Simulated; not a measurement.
# Ti2O (P-3m1): settings compared, part 2 of 2

**5. Relaxation of cell and atoms, PBEsol+U**

Input file input.yaml:

```yaml
crystal:
  lattice:
    - [2.9194, 0.0, 0.0]
    - [-1.4597, 2.5282745638, 0.0]
    - [0.0, 0.0, 4.713]
  atoms:
    - { symbol: Ti, position: [0.3333333333, 0.6666666667, 0.72126] }
    - { symbol: Ti, position: [0.6666666667, 0.3333333333, 0.27874] }
    - { symbol: O, position: [0.0, 0.0, 0.0] }
hamiltonian:
  xc: pbesol
  pseudopotentials: { kind: paw }
  hubbard: { sites: [{ species: Ti, l: d, u_eff: 3.0 }] }
kpoints:
  mp_grid: { grid: [10, 10, 6] }
scf:
  occupations: { method: fermi_dirac, width: 0.05 }
output:
  forces: true
  stress: true
  eigenvalues: true
  write_density: true
  write_potential: true
  elf: true
  volumetric_format: npy
relax:
  f_tol: 0.01
  max_steps: 40
  cell: { stress_tol: 0.05 }
```

Potentials or basis: built-in PAW.

Run with:

```sh
dft run input.yaml --threads 2 --pin off --max-ram 5632MiB --backend cpu --events-out ev --progress --plain --runs-dir out
```

Log:

```text
Warning: RAYON_NUM_THREADS=2 ignored (pool sized by the plan → 2); use --threads N
Ti: projections on atomic orbitals take those of the free atom [Ne] 3s2 3p6 3d2 4s2, of charge +0.00 (hamiltonian.pseudopotentials.projection_atoms); the dataset's partial waves leave at most 4.1e-7 of an orbital's norm unspanned inside its sphere
O: projections on atomic orbitals take those of the free atom [He] 2s2 2p4, of charge +0.00 (hamiltonian.pseudopotentials.projection_atoms); the dataset's partial waves leave at most 1.9e-8 of an orbital's norm unspanned inside its sphere
Engine: dft, x86_64-unknown-linux-gnu
Pseudopotentials: kind: paw
Pseudopotential: Ti, paw, valence charge 12, recommended cutoff 420 eV (normal), Ti.paw
Pseudopotential: O, paw, valence charge 6, recommended cutoff 420 eV (normal), O.paw
Functional definition: PBEsol
[... 159 lines left out ...]
  k-point 1: bands = ["-41.9357", "-41.8189", "-18.6222", "-18.0407", "-18.0407", "-17.9862", "-17.9654", "-17.9654", "-5.6218", "7.5788", "9.3960", "9.3960", "11.8667", "15.0103", "16.1064", "16.1651", "16.1651", "16.8565", "16.8565"]
  k-point 2: bands = ["-41.9162", "-41.8405", "-18.4935", "-18.1250", "-18.0312", "-18.0312", "-17.9749", "-17.9749", "-5.5922", "7.3493", "9.3670", "9.3670", "12.6950", "14.4548", "15.9642", "15.9642", "16.5366", "17.2773", "17.2773"]
  k-point 71: bands = ["-41.7992", "-41.7942", "-18.4856", "-18.4699", "-18.3403", "-18.3307", "-18.0442", "-18.0346", "-5.0592", "7.6465", "8.0528", "8.5557", "14.5476", "14.8598", "14.9175", "16.5400", "16.7111", "17.4315", "18.3162"]
Occupation matrices written to <dir>
--- Relaxed structure (7 steps of the walk, 7 accepted, 2 SCFs on fresh bases) ---
  F+E_penalty+E_count = -5505.71769723 eV   max|allowed force component| = 3.852e-4 eV/Å   (the final SCF, on the basis selected at the relaxed cell)
  cell:  # Å, volume = 36.3131 Å³
    - [2.959787393734239, 9.329558816480162e-34, 1.1008160851701512e-17]
    - [-1.4798936968671195, 2.563251072774786, -5.5040804258507574e-18]
    - [1.7771275636827523e-17, 2.0926637475757918e-33, 4.78642387409597]
  atoms:
    - { symbol: Ti, position: [0.3333333333333333, 0.6666666666666666, 0.734523623613638] }
    - { symbol: Ti, position: [0.6666666666666666, 0.3333333333333333, 0.2654763763863622] }
    - { symbol: O, position: [-2.879102919200409e-35, 1.057995337544772e-36, 9.273015376718553e-69] }
```

v_z.tsv:

```text
# z_ang	v_es[eV]	v_tot[eV]
# format = dft-planar-average/11
# xc	pbesol
# density_cutoff_ev	1680
# datasets	Ti=:simpson_from_first_knot:soft:shift=-797321	O=:simpson_from_first_knot:soft:shift=-234619
# lattice	2.959787394	0.000000000	0.000000000
# lattice	-1.479893697	2.563251073	-0.000000000
# lattice	0.000000000	0.000000000	4.786423874
# sites	3
# site	22	0.000000000	1.708834049	3.515741408
# site	22	1.479893697	0.854417024	1.270682466
# site	8	-0.000000000	0.000000000	-0.000000000
0.000000	6.037574e0	-6.817950e0
0.149576	6.324032e0	-6.410472e0
0.299151	6.936631e0	-5.543194e0
0.448727	7.114976e0	-5.155855e0
0.598303	6.868039e0	-5.343336e0
0.747879	5.721793e0	-6.611644e0
[... 24 lines left out ...]
4.487272	6.936631e0	-5.543194e0
4.636848	6.324032e0	-6.410472e0
```

Wall time 17 s (2 threads of AMD EPYC 7R43 (Zen 3), shared host); peak memory 0.46 GiB.

Results:

```
Free energy                            : -5505.7177 eV
Relaxed volume                         : 12.10 Å³/atom
Relaxed cell                           : a = 2.960 Å, b = 2.960 Å, c = 4.786 Å, α = 90.00°, β = 90.00°, γ = 120.00°
Space group after relaxing (to 0.05 Å) : P-3m1 (No. 164)
Energy gained by relaxing              : 36.4 meV/atom
Ionic steps                            : 9
Pressure after relaxing                : 0.0 GPa
Band gap on the k mesh                 : none (metal or under the smearing width)
```

The path:
| step | energy change (eV) | largest force (eV/Å) | volume (Å³) |
| --- | --- | --- | --- |
| 1 | 0.0000 | 1.2174 | 34.79 |
| 2 | -0.0748 | 0.2668 | 37.18 |
| 3 | -0.1028 | 0.0035 | 36.54 |
| 4 | -0.1049 | 0.0263 | 36.19 |
| 5 | -0.1049 | 0.0062 | 36.28 |
| 6 | -0.1049 | 0.0008 | 36.28 |
| 7 | -0.1090 | 0.0003 | 36.28 |
| 8 | -0.1090 | 0.0006 | 36.31 |
| 9 | -0.1091 | 0.0004 | 36.31 |

Final structure:
```yaml
crystal:
  lattice:
    - [2.95979, 0.00000, 0.00000]
    - [-1.47989, 2.56325, 0.00000]
    - [0.00000, 0.00000, 4.78642]
  atoms:
    - { symbol: Ti, position: [0.33333, 0.66667, 0.73452] }
    - { symbol: Ti, position: [0.66667, 0.33333, 0.26548] }
    - { symbol: O, position: [0.00000, 0.00000, 0.00000] }
```

Eigenvalues of the final occupation matrices:
| site | spin | trace | eigenvalues |
| --- | --- | --- | --- |
| site 1 | 1 | 1.42 | 0.24 0.24 0.29 0.29 0.36 |
| site 2 | 1 | 1.42 | 0.24 0.24 0.29 0.29 0.36 |

Caveat: the plane-wave basis is chosen anew once the cell has moved, so the energies of steps on either side of that aren't comparable; the pressure holds a Pulay correction of +0.4 GPa for the finite cutoff; U without spin polarisation on a metal has little footing; the PAW data sets come from PBE, with cores solved anew for the run's functional, which leaves a small shift of forces and pressure. Zero-point motion and thermal expansion aren't in these numbers.

**6. Relaxation of cell and atoms, PBEsol+U**

input.yaml, as its differences from that of step 5:

```diff
@@ -12,3 +12,3 @@
   pseudopotentials: { kind: paw }
-  hubbard: { sites: [{ species: Ti, l: d, u_eff: 3.0 }] }
+  hubbard: { sites: [{ species: Ti, l: d, u_eff: 4.0 }] }
 kpoints:
@@ -21,6 +21,2 @@
   eigenvalues: true
-  write_density: true
-  write_potential: true
-  elf: true
-  volumetric_format: npy
 relax:
```

Potentials or basis: built-in PAW.

Run with:

```sh
dft run input.yaml --threads 2 --pin off --max-ram 5632MiB --backend cpu --events-out ev --progress --plain --runs-dir out
```

Log:

```text
Warning: RAYON_NUM_THREADS=2 ignored (pool sized by the plan → 2); use --threads N
Ti: projections on atomic orbitals take those of the free atom [Ne] 3s2 3p6 3d2 4s2, of charge +0.00 (hamiltonian.pseudopotentials.projection_atoms); the dataset's partial waves leave at most 4.1e-7 of an orbital's norm unspanned inside its sphere
O: projections on atomic orbitals take those of the free atom [He] 2s2 2p4, of charge +0.00 (hamiltonian.pseudopotentials.projection_atoms); the dataset's partial waves leave at most 1.9e-8 of an orbital's norm unspanned inside its sphere
[... 7 set-up lines as earlier in the session ...]
Crystal: 3 atoms, lattice volume = 34.787 Å³
Basis set: ecut = 420 eV, 687 PW (Γ), exchange–correlation on 40×40×64 points (8 copies of the dense FFT grid, shifted against one another)
Bands: 19, of which v1, the nominal top of the filled ones, is band 15 counted from 1 (14 counted from 0)
[... 2 set-up lines as earlier in the session ...]
k-points: 72 of 600
[... 3 set-up lines as earlier in the session ...]
[... 127 lines left out ...]
  Σ components = -5503.712765   (vs F -5503.712765, Δ=0.00e0)
--- Forces (eV/Å), atoms counted from 1 ---
  atom   1  Ti     0.00000000     0.00000000     0.00084819
  atom   2  Ti    -0.00000000    -0.00000000    -0.00084819
  atom   3  O     -0.00000000    -0.00000000     0.00000000
  max |Σ_I F_I| component: 4.63e-18 eV/Å
--- Stress (GPa, compression-positive) ---
        0.008386      -0.000000      -0.000000
       -0.000000       0.008386       0.000000
       -0.000000       0.000000       0.001486
  P = ⅓ Tr σ = 0.0061 GPa (0.061 kbar)
--- Band table (eV; the first three rows and the last of 72) ---
  k-point 0: bands = ["-42.1687", "-42.0401", "-18.8531", "-18.2783", "-18.2783", "-18.1979", "-18.1979", "-18.1459", "-5.6480", "7.6846", "9.4438", "9.4438", "11.3648", "15.3362", "15.6010", "16.2890", "16.2890", "16.9099", "16.9099"]
  k-point 1: bands = ["-42.1616", "-42.0482", "-18.8082", "-18.2745", "-18.2745", "-18.2016", "-18.2016", "-18.1955", "-5.6338", "7.5470", "9.4298", "9.4298", "11.7186", "14.9191", "16.0046", "16.2007", "16.2007", "16.9279", "16.9279"]
  k-point 2: bands = ["-42.1430", "-42.0692", "-18.6843", "-18.3287", "-18.2654", "-18.2654", "-18.2107", "-18.2107", "-5.6054", "7.3076", "9.4023", "9.4023", "12.5584", "14.3574", "16.0139", "16.0139", "16.4282", "17.3205", "17.3205"]
  k-point 71: bands = ["-42.0280", "-42.0233", "-18.6965", "-18.6822", "-18.5632", "-18.5498", "-18.2619", "-18.2518", "-5.0384", "7.6570", "8.0734", "8.5569", "14.6333", "14.8888", "14.9287", "16.5162", "16.7284", "17.4566", "18.2851"]
Occupation matrices written to <dir>
--- Relaxed structure (6 steps of the walk, 6 accepted, 2 SCFs on fresh bases) ---
  F+E_penalty+E_count = -5503.71276527 eV   max|allowed force component| = 8.482e-4 eV/Å   (the final SCF, on the basis selected at the relaxed cell)
  cell:  # Å, volume = 36.5936 Å³
    - [2.965004663709986, 7.17658370498474e-36, 1.326702273668646e-17]
    - [-1.482502331854993, 2.5677693611121843, -6.6335113683432294e-18]
    - [2.1417920859801937e-17, -6.624113481945792e-33, 4.806446777762509]
  atoms:
    - { symbol: Ti, position: [0.33333333333333337, 0.6666666666666667, 0.7342728197268361] }
    - { symbol: Ti, position: [0.6666666666666666, 0.33333333333333337, 0.2657271802731642] }
    - { symbol: O, position: [-3.6612598625073467e-34, -1.3119142185555176e-34, 0.0] }
```

It took 15 s on 2 threads of AMD EPYC 7R43 (Zen 3), shared host; peak memory 0.47 GiB.

Results:

| Property | Result |
| --- | --- |
| Free energy | -5503.7128 eV |
| Relaxed volume | 12.20 Å³/atom |
| Relaxed cell | a = 2.965 Å, b = 2.965 Å, c = 4.806 Å, α = 90.00°, β = 90.00°, γ = 120.00° |
| Space group after relaxing (to 0.05 Å) | P-3m1 (No. 164) |
| Energy gained by relaxing | 40.4 meV/atom |
| Ionic steps | 8 |
| Pressure after relaxing | 0.0 GPa |
| Band gap on the k mesh | none (metal or under the smearing width) |

The path:
| step | energy change (eV) | largest force (eV/Å) | volume (Å³) |
| --- | --- | --- | --- |
| 1 | 0.0000 | 1.1885 | 34.79 |
| 2 | -0.0864 | 0.2828 | 37.45 |
| 3 | -0.1141 | 0.0238 | 36.80 |
| 4 | -0.1160 | 0.0145 | 36.52 |
| 5 | -0.1159 | 0.0006 | 36.55 |
| 6 | -0.1211 | 0.0005 | 36.55 |
| 7 | -0.1210 | 0.0011 | 36.59 |
| 8 | -0.1211 | 0.0008 | 36.59 |

Final structure:
```
Ti O
1.0
     2.96500    0.00000    0.00000
    -1.48250    2.56777    0.00000
     0.00000    0.00000    4.80645
Ti O
2 1
Cartesian
  0.0000 1.7118 3.5292
  1.4825 0.8559 1.2772
  0.0000 0.0000 0.0000
```

Eigenvalues of the final occupation matrices:
```csv
site,spin,trace,eigenvalues
site 1,1,1.41,0.23 0.23 0.29 0.29 0.37
site 2,1,1.41,0.23 0.23 0.29 0.29 0.37
```

Caveat: the plane-wave basis is chosen anew once the cell has moved, so the energies of steps on either side of that aren't comparable; the pressure holds a Pulay correction of +0.4 GPa for the finite cutoff; U without spin polarisation on a metal has little footing; the PAW data sets come from PBE, with cores solved anew for the run's functional, which leaves a small shift of forces and pressure. Zero-point motion and thermal expansion aren't in these numbers.

**7. Overview**

| level | U | hubbard projectors | double counting | gap on the mesh (eV) | pressure (GPa) | relaxed volume (Å³/atom) |
| --- | --- | --- | --- | --- | --- | --- |
| PBEsol | - | - | - | none | 0.0 | 11.89 |
| PBEsol+U | Ti d U = 1 eV | ortho-atomic (the default) | fll (the default) | none | 0.0 | 11.96 |
| PBEsol+U | Ti d U = 2 eV | ortho-atomic (the default) | fll (the default) | none | 0.0 | 12.03 |
| PBEsol+U | Ti d U = 3 eV | ortho-atomic (the default) | fll (the default) | none | 0.0 | 12.10 |
| PBEsol+U | Ti d U = 4 eV | ortho-atomic (the default) | fll (the default) | none | 0.0 | 12.20 |

Alike in all rows: task relaxation of cell and atoms; potentials or basis built-in PAW; no spin polarisation; cell relaxed; k mesh 10 × 10 × 6; cutoff (eV) 420; smearing fermi-dirac 0.05 eV.

Caveats: the plane-wave basis is chosen anew once the cell has moved, so the energies of steps on either side of that aren't comparable; the PAW data sets come from PBE, with cores solved anew for the run's functional, which leaves a small shift of forces and pressure; U without spin polarisation on a metal has little footing (some runs); semilocal functionals often make such compounds metallic where correlation or magnetic order opens a gap, which also shifts bond lengths (some runs).

Total energies depend on the potentials used, so only differences within one code and one set of settings carry meaning.
